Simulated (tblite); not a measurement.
# C3H6GeO (SMILES C#C[CH](O)[GeH3]) at IPEA1-xTB (ALPB phenol)

What is the energy difference between two shapes of C3H6GeO at IPEA1-xTB (ALPB phenol)? The job is set up through a Python script.

The calculation is run with tblite 0.8.0.

5 further runs of the same task are left out: 5 set aside as unsound or not needed.

**1. The structure to begin with**

The species is C3H6GeO (11 atoms), meant as a singlet with charge 0. SMILES: `C#C[CH](O)[GeH3]`. Geometry: a rough force-field guess. This is one conformer, not always the lowest.

Bond lengths: C1–C2 1.165 Å, C2–C3 1.465 Å, C3–O4 1.314 Å, C3–Ge5 1.965 Å, C1–H6 1.118 Å, C3–H7 1.164 Å, O4–H8 1.024 Å, Ge5–H9 1.529 Å, Ge5–H10 1.552 Å, Ge5–H11 1.527 Å. Some angles: C1–C2–C3 178.6°, C2–C3–O4 113.1°, C2–C3–Ge5 110.5°, O4–C3–Ge5 111.9°, C2–C1–H6 174.7°, C2–C3–H7 106.6°, O4–C3–H7 107.8°, Ge5–C3–H7 106.5°, C3–O4–H8 105.8°, C3–Ge5–H9 106.5°.

**2. The polarisability at IPEA1-xTB (ALPB phenol)**

Input file calc.py:

```python
# IPEA1-xTB finite-field polarizability
import json
import numpy as np
from tblite.interface import Calculator
from tblite.library import ffi

symbols = ["C", "C", "C", "O", "Ge", "H", "H", "H", "H", "H", "H"]
numbers = np.array([6, 6, 6, 8, 32, 1, 1, 1, 1, 1, 1])
positions = np.array([
    [-0.313300, 1.821000, 1.542700],
    [-0.159600, 0.766500, 1.073000],
    [0.062100, -0.564900, 0.504000],
    [-0.959900, -1.373100, 0.671000],
    [0.588000, -0.427500, -1.384100],
    [-0.542600, 2.844200, 1.930600],
    [0.972000, -1.021100, 1.068600],
    [-1.723900, -0.975400, 0.117600],
    [-0.575400, 0.247800, -2.111900],
    [1.858300, 0.459100, -1.477300],
    [0.859700, -1.833700, -1.913400],
]) / 0.529177210903

def dipole(field):
    xtb = Calculator("IPEA1-xTB", numbers, positions, charge=0, uhf=0)
    xtb.set("verbosity", 0)
    xtb.set("accuracy", 0.01)
    xtb.add("alpb-solvation", "phenol")
    xtb.add("electric-field", ffi.new("double[3]", list(field)))
    return xtb.singlepoint()

F = 0.002  # field step, atomic units
result = dipole([0.0, 0.0, 0.0])
alpha = np.array([(dipole(F * v).get('dipole') - dipole(-F * v).get('dipole')) / (2 * F) for v in np.eye(3)])
print(f"E = {result.get('energy'):.8f} Eh")
print("polarizability tensor (bohr^3)")
for row in alpha:
    print("".join(f"{v:12.4f}" for v in row))
w = np.linalg.eigvalsh((alpha + alpha.T) / 2)
print("principal values", np.round(w, 3), " isotropic %.3f" % w.mean())
out = {k: np.asarray(result.get(k)).tolist() for k in ("energy", "gradient", "charges", "dipole", "orbital-energies", "orbital-occupations")}
out.update(symbols=symbols, positions=(positions * 0.529177210903).tolist(), alpha=alpha.tolist())
json.dump(out, open("results.json", "w"))
```

Command:

```bash
$ python calc.py
```

The log of the run:

```text
E = -17.44876058 Eh
polarizability tensor (bohr^3)
     53.1479     -3.2595     -5.8616
     -3.2588     71.0492     14.1559
     -5.8642     14.1571     62.5529
principal values [49.248 54.652 82.85 ]  isotropic 62.250
```

It took 0.28 s on 1 thread of Arm Neoverse N1, shared host.

**3. The distorted shape, same level**

Input file script.py:

```python
import json
import numpy as np
from tblite.interface import Calculator
from tblite.library import ffi
from tblite.interface import symbols_to_numbers

geometry = """
C     -0.321045     1.815926     1.504996
C     -0.134137     0.767428     1.099356
C      0.043387    -0.583503     0.522983
O     -0.964076    -1.399568     0.687985
Ge     0.567673    -0.422558    -1.398756
H     -0.579332     2.825593     1.942880
H      0.946458    -1.017954     1.088801
H     -1.689236    -0.969975     0.113142
H     -0.570777     0.203650    -2.083397
H      1.852210     0.433560    -1.500648
H      0.862225    -1.831483    -1.942162
"""
lines = [l.split() for l in geometry.strip().splitlines()]
symbols = [l[0] for l in lines]
numbers = np.array(symbols_to_numbers(symbols))
positions = np.array([l[1:4] for l in lines], float) / 0.5291772

def dipole(field):
    calc = Calculator("IPEA1-xTB", numbers, positions, charge=0, uhf=0)
    calc.set("verbosity", 0)
    calc.set("accuracy", 0.01)
    calc.add("alpb-solvation", "phenol")
    calc.add("electric-field", ffi.new("double[3]", list(field)))
    return calc.singlepoint()

F = 0.002  # field step, atomic units
res = dipole([0.0, 0.0, 0.0])
alpha = np.array([(dipole(F * v).get('dipole') - dipole(-F * v).get('dipole')) / (2 * F) for v in np.eye(3)])
print(f"E = {res.get('energy'):.8f} Eh")
print("polarizability tensor (bohr^3)")
for row in alpha:
    print("".join(f"{v:12.4f}" for v in row))
w = np.linalg.eigvalsh((alpha + alpha.T) / 2)
print("principal values", np.round(w, 3), " isotropic %.3f" % w.mean())
out = {k: np.asarray(res.get(k)).tolist() for k in ("energy", "gradient", "charges", "dipole", "orbital-energies", "orbital-occupations")}
out.update(symbols=symbols, positions=(positions * 0.529177210903).tolist(), alpha=alpha.tolist())
json.dump(out, open("results.json", "w"))
```

Command:

```bash
$ python script.py
```

The log of the run:

```text
E = -17.43985218 Eh
polarizability tensor (bohr^3)
     52.5707     -3.2891     -6.9377
     -3.2887     69.9492     13.4208
     -6.9404     13.4213     63.2315
principal values [48.384 55.322 82.045]  isotropic 61.917
```

Run time: 0.28 s. Hardware: 1 thread of Arm Neoverse N1, shared host.

**4. Results**

Level: IPEA1-xTB (ALPB phenol).

| quantity | value |
| --- | --- |
| first shape: total energy | -17.44876 Eh |
| first shape: dipole moment | 2.11 D |
| first shape: HOMO energy | -11.84 eV |
| first shape: LUMO energy | -7.20 eV |
| first shape: HOMO–LUMO gap | 4.65 eV |
| first shape: largest force on an atom | 8.337 eV/Å |
| first shape: mean static polarisability | 62.3 bohr³ |
| distorted shape: total energy | -17.43985 Eh |
| distorted shape: dipole moment | 2.37 D |
| distorted shape: HOMO energy | -11.88 eV |
| distorted shape: LUMO energy | -7.24 eV |
| distorted shape: HOMO–LUMO gap | 4.64 eV |
| distorted shape: largest force on an atom | 13.081 eV/Å |
| distorted shape: mean static polarisability | 61.9 bohr³ |
| energy change with the atoms displaced | 0.242 eV |

**Reading.** With the atoms displaced the energy rises by 0.24 eV (5.6 kcal/mol). The first shape isn't relaxed at this level, so the change isn't measured from a minimum. Mulliken charges (first shape) run from -0.39 on Ge5 to +0.26 on H8.
